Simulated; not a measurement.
# KHf3: one candidate structure

Aim: relax KHf3 from this start, BiF3 (D0_3) type (Fm-3m, No. 225), and see where it ends.

Method: DFT r2SCAN, scalar-relativistic, plane waves, PAW.

## Step 1: The structure to begin with

The structure is cubic, space group Fm-3m (No. 225). Conventional cell: a = 7.581 Å, b = 7.581 Å, c = 7.581 Å, α = 90.00°, β = 90.00°, γ = 90.00°. Around K (site symmetry m-3m) lie 8 Hf at 3.28 Å. Hf (site symmetry m-3m) has 8 Hf at 3.28 Å as nearest neighbours. Hf (site symmetry -43m) has 4 K at 3.28 Å and 4 Hf at 3.28 Å as nearest neighbours.

Structure file:

```
K Hf
1.0
     0.00000    3.79042    3.79042
     3.79042    0.00000    3.79042
     3.79042    3.79042    0.00000
K Hf
1 3
Direct
  0.00000 0.00000 0.00000
  0.50000 0.50000 0.50000
  0.25000 0.25000 0.25000
  0.75000 0.75000 0.75000
```

## Step 2: Quick check of gap, pressure and forces

input.yaml

```yaml
crystal:
  lattice:
    - [0.0, 3.790415461, 3.790415461]
    - [3.790415461, 0.0, 3.790415461]
    - [3.790415461, 3.790415461, 0.0]
  atoms:
    - { symbol: K, position: [0.0, 0.0, 0.0] }
    - { symbol: Hf, position: [0.5, 0.5, 0.5] }
    - { symbol: Hf, position: [0.25, 0.25, 0.25] }
    - { symbol: Hf, position: [0.75, 0.75, 0.75] }
basis:
  ecutwfc: 500
kpoints:
  mp_grid: { grid: [4, 4, 4] }
hamiltonian:
  xc: r2scan
scf:
  occupations: { method: gaussian, width: 0.1 }
  lower_state_search: "off"
output:
  forces: true
  stress: true
  eigenvalues: true
```

Started as:

```
dft run input.yaml --threads 1 --pin off --max-ram 2560MiB --backend cpu --events-out ev --progress --plain --runs-dir out
```

The log of the run, cut to the lines that bear on the results:

```text
Warning: RAYON_NUM_THREADS=1 ignored (pool sized by the plan → 1); use --threads N
[...]
Pseudopotentials: kind: paw
Pseudopotential: K, paw, valence charge 9, recommended cutoff 500 eV (meta_gga), K.paw
Pseudopotential: Hf, paw, valence charge 26, recommended cutoff 500 eV (meta_gga), Hf.paw
Functional definition: r2SCAN
[...]
Crystal: 4 atoms, lattice volume = 108.916 Å³
Basis set: ecut = 500 eV, 2733 PW (Γ), exchange–correlation on 160×160×160 points (64 copies of the dense FFT grid, shifted against one another)
Bands: 53, of which v1, the nominal top of the filled ones, is band 44 counted from 1 (43 counted from 0)
Symmetry: 48 space group operations
Space group: Fm-3m (ITA 225), of the structure as read, at distance tolerance 4.8e-5 Å
k-points: 8 of 64
[...]
SCF iter   1: F=-48736.577622 eV  HF=-48736.710245 eV  |F-HF|=1.33e-1  |Δ(HF+E_count)|=         —  Δρ=8.09e-3  dr2=1.14e-1  dr2_τ=4.79e-2  ethr=1.77e-3  ⟨swp⟩=5.8  Hψ=1370  notcnv=0
[...]
SCF iter  10: F=-48736.702253 eV  HF=-48736.702253 eV  |F-HF|=9.90e-10  |Δ(HF+E_count)|=   3.38e-8  Δρ=5.75e-6  dr2=4.42e-8  dr2_τ=1.30e-9  ethr=1.15e-10  ⟨swp⟩=8.6  Hψ=1790  notcnv=0
[...]
SCF converged after 10 iterations
Free energy (F): -48736.702253 eV
[...]
E sigma→0 (E₀):  -48736.676883 eV
Entropy (-TS):   -0.050740 eV (-12.685 meV/atom)
Fermi energy:    13.649975 eV
[...]
--- Forces (eV/Å), atoms counted from 1 ---
  atom   1  K     -0.00000000    -0.00000000    -0.00000000
  atom   2  Hf     0.00000000    -0.00000000    -0.00000000
  atom   3  Hf     0.00000000     0.00000000     0.00000000
  atom   4  Hf     0.00000000     0.00000000    -0.00000000
[...]
--- Stress (GPa, compression-positive) ---
       -4.521150      -0.000000       0.000000
        0.000000      -4.521150       0.000000
        0.000000      -0.000000      -4.521150
  P = ⅓ Tr σ = -4.5212 GPa (-45.212 kbar)
--- Band table (eV; the first three rows and the last of 8) ---
[...]
```

It took 9.7 s on 1 thread of Arm Neoverse V1, shared host; peak memory 0.64 GiB.

Read-out: pressure -4.5 GPa, largest force 0.00 eV/Å, gap on this mesh none (metal). Stress or forces are large, so a loose relaxation on a coarse mesh comes first.

## Step 3: Rough relaxation on the coarse mesh

input.yaml, as its differences from that of step 2:

```diff
@@ -23 +23,6 @@
   eigenvalues: true
+relax:
+  adjacent_minimum: "off"
+  f_tol: 0.04
+  max_steps: 70
+  cell: { stress_tol: 0.4 }
```

Started as:

```
dft run input.yaml --threads 1 --pin off --max-ram 2560MiB --backend cpu --events-out ev --progress --plain --runs-dir out
```

The log of the run:

```text
Warning: RAYON_NUM_THREADS=1 ignored (pool sized by the plan → 1); use --threads N
Engine: dft, aarch64-unknown-linux-gnu
[... 4 set-up lines as earlier in the session ...]
  parameter k0 = 0.174
  parameter k1 = 0.065
  parameter a1 = 4.9479
  exchange = r2scan_x(k0 = k0, k1 = k1, a1 = a1)
  correlation = r2scan_c
Crystal: 4 atoms, lattice volume = 108.916 Å³
Basis set: ecut = 500 eV, 2733 PW (Γ), exchange–correlation on 160×160×160 points (64 copies of the dense FFT grid, shifted against one another)
Bands: 53, of which v1, the nominal top of the filled ones, is band 44 counted from 1 (43 counted from 0)
[... 2 set-up lines as earlier in the session ...]
k-points: 8 of 64
Non-local potential: K, projectors of the file, l = 0: 3, l = 1: 2, l = 2: 2
Non-local potential: Hf, projectors of the file, l = 0: 3, l = 1: 2, l = 2: 2, l = 3: 3
PAW form: soft (Blöchl's): semilocal exchange-correlation on the pseudo side does not see the compensation charge
PAW frozen core: K, regenerated for the run's functional (the file was generated under x = pbe(κ = 0.804, μ = 0.2195149727645171), c = pbe(β = 0.06672455060314922))
PAW frozen core: Hf, regenerated for the run's functional (the file was generated under x = pbe(κ = 0.804, μ = 0.2195149727645171), c = pbe(β = 0.06672455060314922))
PAW one-centre angular grid: K, 302 points (default); XC on 160 Gauss nodes
PAW one-centre angular grid: Hf, 974 points (default); XC on 160 Gauss nodes
Initial density: superposition of atomic densities (neutral atoms: chi_scale 0, normalization atom), corrected by the library's trained network
Initial wavefunctions: pseudopotential atomic-orbital guess
Functional: x = r2scan, c = r2scan; τ floored in thin density (d = 2e-4 eV/Å³)
SCF iter   1: F=-48736.577622 eV  HF=-48736.710246 eV  |F-HF|=1.33e-1  |Δ(HF+E_count)|=         —  Δρ=8.09e-3  dr2=1.14e-1  dr2_τ=4.79e-2  ethr=1.77e-3  ⟨swp⟩=5.8  Hψ=1370  notcnv=0
preconditioner: auto → Kerker (q_TF=auto, 2.628 Å⁻¹)  [metal: Δε(μ)=0.054 eV  Ē_g=12.793 eV  σ=0.100 eV  W_gap=0.28  n_scr=26 (ndim 8)  ℏωp=27.8 eV  f_vac=0.000  D(μ)=8.80/eV (n_scr^D=112)]
SCF iter   2: F=-48736.690906 eV  HF=-48736.698566 eV  |F-HF|=7.66e-3  |Δ(HF+E_count)|=   1.17e-2  Δρ=3.94e-3  dr2=1.90e-2  dr2_τ=3.89e-3  ethr=1.31e-4  ⟨swp⟩=2.0  Hψ=921  notcnv=0  defer=23
SCF iter   3: F=-48736.698944 eV  HF=-48736.699110 eV  |F-HF|=1.67e-4  |Δ(HF+E_count)|=   5.44e-4  Δρ=2.79e-3  dr2=9.47e-3  dr2_τ=3.23e-4  ethr=2.18e-5  ⟨swp⟩=2.2  Hψ=693  notcnv=0  defer=23
SCF iter   4: F=-48736.701618 eV  HF=-48736.701504 eV  |F-HF|=1.14e-4  |Δ(HF+E_count)|=   2.39e-3  Δρ=1.38e-3  dr2=2.31e-3  dr2_τ=5.00e-5  ethr=1.09e-5  ⟨swp⟩=2.0  Hψ=491  notcnv=0  defer=23
SCF iter   5: F=-48736.701908 eV  HF=-48736.702301 eV  |F-HF|=3.93e-4  |Δ(HF+E_count)|=   7.96e-4  Δρ=4.58e-4  dr2=3.86e-4  dr2_τ=3.07e-5  ethr=2.65e-6  ⟨swp⟩=2.0  Hψ=771  notcnv=0  defer=23
SCF iter   6: F=-48736.702223 eV  HF=-48736.702252 eV  |F-HF|=2.92e-5  |Δ(HF+E_count)|=   4.82e-5  Δρ=1.74e-4  dr2=6.85e-5  dr2_τ=1.89e-6  ethr=4.43e-7  ⟨swp⟩=2.0  Hψ=751  notcnv=0  defer=23
SCF iter   7: F=-48736.702248 eV  HF=-48736.702256 eV  |F-HF|=8.52e-6  |Δ(HF+E_count)|=   3.63e-6  Δρ=7.60e-5  dr2=1.81e-5  dr2_τ=3.42e-7  ethr=7.87e-8  ⟨swp⟩=2.0  Hψ=755  notcnv=0  defer=23
SCF iter   8: F=-48736.702251 eV  HF=-48736.702254 eV  |F-HF|=2.10e-6  |Δ(HF+E_count)|=   2.53e-6  Δρ=2.95e-5  dr2=2.95e-6  dr2_τ=1.90e-7  ethr=2.08e-8  ⟨swp⟩=2.0  Hψ=652  notcnv=0  defer=23
SCF iter   9: F=-48736.702253 eV  HF=-48736.702253 eV  |F-HF|=8.46e-8  |Δ(HF+E_count)|=   4.74e-7  Δρ=1.17e-5  dr2=2.29e-7  dr2_τ=3.11e-8  ethr=3.40e-9  ⟨swp⟩=2.0  Hψ=654  notcnv=0  defer=23
SCF iter  10: F=-48736.702253 eV  HF=-48736.702253 eV  |F-HF|=1.02e-9  |Δ(HF+E_count)|=   3.43e-8  Δρ=5.76e-6  dr2=4.43e-8  dr2_τ=1.31e-9  ethr=1.15e-10  ⟨swp⟩=8.6  Hψ=1790  notcnv=0
SCF 1 converged in 10 iterations: F = -48736.702253 eV  dr2 = 4.43e-8
relax step   1: F+E_penalty+E_count = -48736.70225308 eV  Δ(F+E_penalty+E_count) = +0.000e0 eV  max|allowed force component| = 8.312e-19 eV/Å  Δτ_max = 0.0000 Å  P = -4.521 GPa  Ω = 108.916 Å³  (10 SCF iters, dr2 threshold 1.00e-7 eV, accepted)
Crystal: 4 atoms, lattice volume = 96.956 Å³
Basis set: ecut = 500 eV, 2445 PW (Γ), exchange–correlation on 160×160×160 points (64 copies of the dense FFT grid, shifted against one another)
Initial density: handed on by an earlier stage of this run
Initial wavefunctions: those handed on with the density
iter 1 solved again at ethr=8.42e-5 eV; its pass at ethr=3.10e-3 eV (dr2=7.32e-2 eV) is discarded
SCF iter   1: F=-48736.710907 eV  HF=-48735.905902 eV  |F-HF|=8.05e-1  |Δ(HF+E_count)|=         —  Δρ=5.46e-3  dr2=7.28e-2  dr2_τ=6.64e-1  ethr=8.42e-5  ⟨swp⟩=1.1  Hψ=1848  notcnv=0
preconditioner: auto → Kerker (q_TF=auto, 2.679 Å⁻¹)  [metal: Δε(μ)=0.027 eV  Ē_g=17.819 eV  σ=0.100 eV  W_gap=0.15  n_scr=26 (ndim 8)  ℏωp=33.9 eV  f_vac=0.000  D(μ)=13.84/eV (n_scr^D=180)]
SCF iter   2: F=-48736.799736 eV  HF=-48736.806833 eV  |F-HF|=7.10e-3  |Δ(HF+E_count)|=   9.01e-1  Δρ=2.45e-3  dr2=1.40e-2  dr2_τ=2.37e-3  ethr=8.37e-5  ⟨swp⟩=2.1  Hψ=881  notcnv=0
SCF iter   3: F=-48736.801951 eV  HF=-48736.807275 eV  |F-HF|=5.32e-3  |Δ(HF+E_count)|=   4.43e-4  Δρ=1.57e-3  dr2=6.77e-3  dr2_τ=2.19e-4  ethr=1.61e-5  ⟨swp⟩=2.0  Hψ=630  notcnv=0
SCF iter   4: F=-48736.804894 eV  HF=-48736.805988 eV  |F-HF|=1.09e-3  |Δ(HF+E_count)|=   1.29e-3  Δρ=8.69e-4  dr2=1.87e-3  dr2_τ=1.01e-4  ethr=7.78e-6  ⟨swp⟩=2.0  Hψ=570  notcnv=0
SCF iter   5: F=-48736.805541 eV  HF=-48736.805535 eV  |F-HF|=6.43e-6  |Δ(HF+E_count)|=   4.53e-4  Δρ=3.87e-4  dr2=1.60e-4  dr2_τ=1.15e-5  ethr=2.15e-6  ⟨swp⟩=2.0  Hψ=707  notcnv=0
SCF iter   6: F=-48736.805571 eV  HF=-48736.805613 eV  |F-HF|=4.19e-5  |Δ(HF+E_count)|=   7.85e-5  Δρ=1.08e-4  dr2=8.87e-6  dr2_τ=3.84e-6  ethr=1.84e-7  ⟨swp⟩=2.0  Hψ=778  notcnv=0
SCF iter   7: F=-48736.805592 eV  HF=-48736.805605 eV  |F-HF|=1.31e-5  |Δ(HF+E_count)|=   8.29e-6  Δρ=9.74e-5  dr2=1.05e-5  dr2_τ=1.08e-6  ethr=1.02e-8  ⟨swp⟩=2.1  Hψ=785  notcnv=0
SCF iter   8: F=-48736.805604 eV  HF=-48736.805603 eV  |F-HF|=1.88e-7  |Δ(HF+E_count)|=   1.32e-6  Δρ=3.96e-5  dr2=1.03e-6  dr2_τ=9.13e-8  ethr=1.02e-8  ⟨swp⟩=2.0  Hψ=780  notcnv=0
SCF iter   9: F=-48736.805605 eV  HF=-48736.805605 eV  |F-HF|=4.91e-8  |Δ(HF+E_count)|=   1.11e-6  Δρ=1.53e-5  dr2=1.46e-7  dr2_τ=1.12e-8  ethr=4.60e-10  ⟨swp⟩=5.0  Hψ=1774  notcnv=0
SCF 2 converged in 9 iterations: F = -48736.805605 eV  dr2 = 1.46e-7
relax step   2: F+E_penalty+E_count = -48736.80560458 eV  Δ(F+E_penalty+E_count) = -1.034e-1 eV  max|allowed force component| = 4.626e-18 eV/Å  Δτ_max = 0.0000 Å  P = +2.389 GPa  Ω = 96.956 Å³  energy of the carried Pulay correction = +1.157e-3 eV  (9 SCF iters, dr2 threshold 4.00e-7 eV, accepted)
Crystal: 4 atoms, lattice volume = 100.781 Å³
Basis set: ecut = 500 eV, 2637 PW (Γ), exchange–correlation on 160×160×160 points (64 copies of the dense FFT grid, shifted against one another)
iter 1 solved again at ethr=1.49e-5 eV; its pass at ethr=3.10e-3 eV (dr2=1.29e-2 eV) is discarded
SCF iter   1: F=-48736.817540 eV  HF=-48736.719317 eV  |F-HF|=9.82e-2  |Δ(HF+E_count)|=         —  Δρ=2.29e-3  dr2=1.29e-2  dr2_τ=7.92e-2  ethr=1.49e-5  ⟨swp⟩=1.0  Hψ=1793  notcnv=0
preconditioner: auto → Kerker (q_TF=auto, 2.662 Å⁻¹)  [metal: Δε(μ)=0.068 eV  Ē_g=17.870 eV  σ=0.100 eV  W_gap=0.37  n_scr=26 (ndim 8)  ℏωp=33.3 eV  f_vac=0.000  D(μ)=9.82/eV (n_scr^D=136)]
SCF iter   2: F=-48736.829570 eV  HF=-48736.830575 eV  |F-HF|=1.00e-3  |Δ(HF+E_count)|=   1.11e-1  Δρ=8.58e-4  dr2=2.02e-3  dr2_τ=3.13e-4  ethr=1.49e-5  ⟨swp⟩=2.0  Hψ=880  notcnv=0
SCF iter   3: F=-48736.829914 eV  HF=-48736.830577 eV  |F-HF|=6.63e-4  |Δ(HF+E_count)|=   2.26e-6  Δρ=5.53e-4  dr2=9.60e-4  dr2_τ=2.59e-5  ethr=2.32e-6  ⟨swp⟩=2.0  Hψ=560  notcnv=0
SCF iter   4: F=-48736.830205 eV  HF=-48736.830425 eV  |F-HF|=2.20e-4  |Δ(HF+E_count)|=   1.52e-4  Δρ=3.06e-4  dr2=2.27e-4  dr2_τ=1.28e-5  ethr=1.10e-6  ⟨swp⟩=2.0  Hψ=570  notcnv=0
SCF iter   5: F=-48736.830339 eV  HF=-48736.830341 eV  |F-HF|=2.20e-6  |Δ(HF+E_count)|=   8.42e-5  Δρ=1.45e-4  dr2=3.24e-5  dr2_τ=1.41e-6  ethr=2.61e-7  ⟨swp⟩=2.0  Hψ=675  notcnv=0
SCF iter   6: F=-48736.830347 eV  HF=-48736.830348 eV  |F-HF|=1.26e-6  |Δ(HF+E_count)|=   7.00e-6  Δρ=4.78e-5  dr2=3.23e-6  dr2_τ=9.14e-7  ethr=3.72e-8  ⟨swp⟩=2.0  Hψ=779  notcnv=0
SCF iter   7: F=-48736.830349 eV  HF=-48736.830348 eV  |F-HF|=2.37e-7  |Δ(HF+E_count)|=   4.84e-7  Δρ=2.12e-5  dr2=3.24e-7  dr2_τ=4.66e-8  ethr=4.60e-10  ⟨swp⟩=3.0  Hψ=1778  notcnv=0
SCF 3 converged in 7 iterations: F = -48736.830349 eV  dr2 = 3.24e-7
relax step   3: F+E_penalty+E_count = -48736.83034872 eV  Δ(F+E_penalty+E_count) = -2.474e-2 eV  max|allowed force component| = 4.626e-18 eV/Å  Δτ_max = 0.0000 Å  P = -0.220 GPa  Ω = 100.781 Å³  energy of the carried Pulay correction = +7.726e-4 eV  (7 SCF iters, dr2 threshold 4.00e-7 eV, accepted)
Initial wavefunctions: pseudopotential atomic-orbital guess (no wavefunctions were taken with the density)
iter 1 solved again at ethr=1.98e-8 eV; its pass at ethr=3.10e-3 eV (dr2=1.72e-5 eV) is discarded
SCF iter   1: F=-48736.829686 eV  HF=-48736.829684 eV  |F-HF|=2.12e-6  |Δ(HF+E_count)|=         —  Δρ=6.18e-5  dr2=6.10e-7  dr2_τ=2.46e-6  ethr=1.98e-8  ⟨swp⟩=3.6  Hψ=2616  notcnv=0
preconditioner: auto → Kerker (q_TF=auto, 2.662 Å⁻¹)  [metal: Δε(μ)=0.054 eV  Ē_g=17.849 eV  σ=0.100 eV  W_gap=0.30  n_scr=26 (ndim 8)  ℏωp=33.3 eV  f_vac=0.000  D(μ)=10.34/eV (n_scr^D=136)]
SCF iter   2: F=-48736.829683 eV  HF=-48736.829683 eV  |F-HF|=6.52e-7  |Δ(HF+E_count)|=   1.73e-6  Δρ=3.46e-5  dr2=2.46e-7  dr2_τ=1.21e-7  ethr=7.01e-10  ⟨swp⟩=2.0  Hψ=778  notcnv=0
SCF iter   3: F=-48736.829683 eV  HF=-48736.829683 eV  |F-HF|=6.72e-8  |Δ(HF+E_count)|=   6.60e-7  Δρ=1.24e-5  dr2=6.25e-8  dr2_τ=1.33e-8  ethr=2.83e-10  ⟨swp⟩=2.1  Hψ=714  notcnv=0
SCF iter   4: F=-48736.829683 eV  HF=-48736.829683 eV  |F-HF|=9.55e-9  |Δ(HF+E_count)|=   1.08e-7  Δρ=5.14e-6  dr2=1.34e-8  dr2_τ=1.51e-9  ethr=7.19e-11  ⟨swp⟩=2.0  Hψ=781  notcnv=0
SCF iter   5: F=-48736.829683 eV  HF=-48736.829683 eV  |F-HF|=7.64e-10  |Δ(HF+E_count)|=   1.43e-8  Δρ=1.29e-6  dr2=1.28e-9  dr2_τ=2.10e-10  ethr=2.94e-12  ⟨swp⟩=2.9  Hψ=1823  notcnv=0
SCF 4 converged in 5 iterations: F = -48736.829683 eV  dr2 = 1.28e-9
relax step   4: F+E_penalty+E_count = -48736.82968332 eV  Δ(F+E_penalty+E_count) = +6.654e-4 eV  max|allowed force component| = 1.099e-17 eV/Å  Δτ_max = 0.0000 Å  P = -0.225 GPa  Ω = 100.781 Å³  stress off target by 2.25e-1 GPa  SCF on the basis re-selected at this cell (its energy is not comparable with the rows above)  (5 SCF iters)
basis re-selected at this cell: Δ(F+E_penalty+E_count) = +6.654e-4 eV, ΔP = -0.005 GPa vs the last step (what re-selecting the basis moved, of the pressure what is left beyond the Pulay correction that the steps carried, after the strain that the cell walked since its last selection, with what the two solves' SCF thresholds leave and, on support functions, any second-order correction that the steps lacked; it is no measure of the basis error at this ecutwfc). This SCF's stress stands 2.25e-1 GPa from its target on what of the cell is left free (relax.cell.stress_tol is 4.00e-1 GPa) and its largest allowed force component is 1.10e-17 eV/Å (relax.f_tol is 4.00e-2 eV/Å): within both
SCF converged after 5 iterations
Free energy (F): -48736.829683 eV
Harris-Foulkes:  -48736.829683 eV  (|F-HF|=7.64e-10)
Internal energy: -48736.777946 eV  (E = F + TS)
E sigma→0 (E₀):  -48736.803815 eV
Entropy (-TS):   -0.051737 eV (-12.934 meV/atom)
Fermi energy:    14.929643 eV
--- Per-component energies (eV) ---
  E_band       = -349.463031
  E_kinetic    = 1525.131489
  E_local      = -18032.281417  (includes V_loc(G=0)·N_el)
  E_nonlocal   = -3734.148476
  E_hartree    = 8328.615749
  E_xc         = -980.468399
  E_vxc        = -1061.127511  (∫ρ·V_xc dr)
  E_paw        = -21642.181294  (= ΣΔE_a)
  E_vpaw       = 4241.489711  (= ΣTr[D̂ρ^β])
  E_aug_tail   = -0.000005  (compensation charges beyond the density's cutoff)
  E_vtau       = 54.242976  (kinetic-family band-sum trace: ∫τ·v_τ [+ j·A + Jᵃ·Aᵃ] dr)
  E_ewald      = -14202.213974
  E_core_change = 0.768380  (= ΣΔE_core)
  E_smearing   = -0.051737  (= −TS)
  E_closure    = -0.000000  (closes the sum)
  Σ components = -48736.829683   (vs F -48736.829683, Δ=0.00e0)
--- Forces (eV/Å), atoms counted from 1 ---
  atom   1  K     -0.00000000     0.00000000    -0.00000000
  atom   2  Hf     0.00000000    -0.00000000    -0.00000000
  atom   3  Hf    -0.00000000    -0.00000000     0.00000000
  atom   4  Hf     0.00000000    -0.00000000    -0.00000000
  max |Σ_I F_I| component: 7.37e-18 eV/Å
--- Stress (GPa, compression-positive) ---
       -0.224603       0.000000       0.000000
        0.000000      -0.224603      -0.000000
        0.000000       0.000000      -0.224603
  P = ⅓ Tr σ = -0.2246 GPa (-2.246 kbar)
--- Band table (eV; the first three rows and the last of 8) ---
  k-point 0: bands = ["-49.2028", "-49.1940", "-48.5472", "-17.2140", "-17.2140", "-17.2140", "-17.1701", "-17.1701", "-17.1701", "-16.6186", "-16.5285", "-16.5285", "-16.5285", "0.4597", "0.4597", "0.4597", "2.3350", "2.3396", "2.3498", "2.3498", "2.3498", "2.3586", "2.3586", "2.3586", "2.3615", "2.3615", "2.3615", "2.3715", "2.3715", "2.3715", "2.9945", "2.9945", "2.9945", "2.9977", "2.9977", "2.9977", "2.9988", "8.6886", "12.9957", "12.9957", "14.6846", "14.6846", "14.6846", "14.7068", "14.7068", "14.7068", "17.5794", "17.5794", "17.5794", "19.1058", "19.1058", "19.2871", "19.2871"]
  k-point 1: bands = ["-49.2013", "-49.1951", "-48.5476", "-17.2307", "-17.2174", "-17.2174", "-17.1731", "-17.1731", "-17.1712", "-16.6122", "-16.5222", "-16.5222", "-16.5173", "0.4321", "0.4598", "0.4598", "2.3374", "2.3394", "2.3507", "2.3507", "2.3511", "2.3573", "2.3573", "2.3573", "2.3623", "2.3625", "2.3625", "2.3683", "2.3697", "2.3697", "2.9938", "2.9941", "2.9941", "2.9968", "2.9968", "2.9977", "2.9987", "9.4646", "13.4295", "13.4295", "13.7679", "14.0754", "14.6066", "14.6066", "14.8199", "14.8199", "16.9445", "16.9445", "17.4283", "18.9157", "18.9157", "19.1417", "19.3649"]
  k-point 2: bands = ["-49.1981", "-49.1978", "-48.5481", "-17.2439", "-17.2206", "-17.2206", "-17.1778", "-17.1763", "-17.1763", "-16.5786", "-16.5312", "-16.5159", "-16.5159", "0.4086", "0.4599", "0.4599", "2.3383", "2.3410", "2.3535", "2.3535", "2.3538", "2.3542", "2.3542", "2.3547", "2.3637", "2.3643", "2.3647", "2.3647", "2.3668", "2.3668", "2.9928", "2.9937", "2.9937", "2.9959", "2.9959", "2.9977", "2.9986", "10.9828", "11.9489", "14.1312", "14.1391", "14.1391", "14.4407", "14.4407", "15.0282", "15.0282", "15.9372", "15.9864", "15.9864", "18.8508", "18.8508", "19.3718", "19.3718"]
  k-point 7: bands = ["-49.1978", "-49.1978", "-48.5484", "-17.3271", "-17.2292", "-17.2083", "-17.2083", "-17.1245", "-17.1239", "-16.5765", "-16.5313", "-16.5313", "-16.4961", "0.4348", "0.4348", "0.4629", "2.3407", "2.3407", "2.3491", "2.3505", "2.3535", "2.3535", "2.3571", "2.3574", "2.3576", "2.3579", "2.3657", "2.3657", "2.3725", "2.3726", "2.9933", "2.9937", "2.9937", "2.9959", "2.9959", "2.9969", "2.9986", "11.8421", "12.1220", "12.1220", "13.6803", "14.6923", "14.6923", "15.1009", "15.4389", "15.6256", "15.8536", "15.8536", "16.9001", "18.5064", "18.5064", "18.5719", "18.6895"]
--- Relaxed structure (3 steps of the walk, 3 accepted, 1 SCFs on fresh bases) ---
  F+E_penalty+E_count = -48736.82968332 eV   max|allowed force component| = 1.099e-17 eV/Å   (the final SCF, on the basis selected at the relaxed cell)
  cell:  # Å, volume = 100.7813 Å³
    - [-9.840437238529609e-34, 3.693601167610317, 3.693601167610317]
    - [3.693601167610317, -9.69712990010442e-34, 3.693601167610317]
    - [3.693601167610317, 3.693601167610317, -4.665450017620025e-34]
  atoms:
    - { symbol: K, position: [3.1781387109603723e-34, -5.3354357813249895e-34, -6.6159536007505335e-37] }
    - { symbol: Hf, position: [0.5, 0.5, 0.5] }
    - { symbol: Hf, position: [0.25, 0.25, 0.25] }
    - { symbol: Hf, position: [0.75, 0.75, 0.75] }
```

It took 34 s on 1 thread of Arm Neoverse V1, shared host; peak memory 0.65 GiB.

The steps of the relaxation:

| step | E - E(step 1) (eV/cell) | largest force component (eV/Å) | pressure (GPa) | volume (Å³) |
| --- | --- | --- | --- | --- |
| 1 | 0.0000 | 0.0000 | -4.52 | 108.92 |
| 2 | -0.1034 | 0.0000 | 2.39 | 96.96 |
| 3 | -0.1281 | 0.0000 | -0.22 | 100.78 |
| 4 | -0.1274 | 0.0000 | -0.22 | 100.78 |

Step 1 is the start. Step 4 repeats the geometry before it on a plane-wave basis chosen anew for that cell, so its energy need not be comparable with the rows above.

Lengths and angles in the start's conventional setting:

|  | before | after | change |
| --- | --- | --- | --- |
| a (Å) | 7.581 | 7.387 | -2.6 % |
| b (Å) | 7.581 | 7.387 | -2.6 % |
| c (Å) | 7.581 | 7.387 | -2.6 % |
| volume (Å³/atom) | 27.23 | 25.20 | -7.5 % |
| shortest distance (Å) | 3.283 | 3.199 | -2.6 % |
| space group (0.01 Å) | Fm-3m | Fm-3m | same |

Forces and stress were held to the start's 48 operations: a distortion of lower symmetry was not tested.

[end of part 1 of 2]
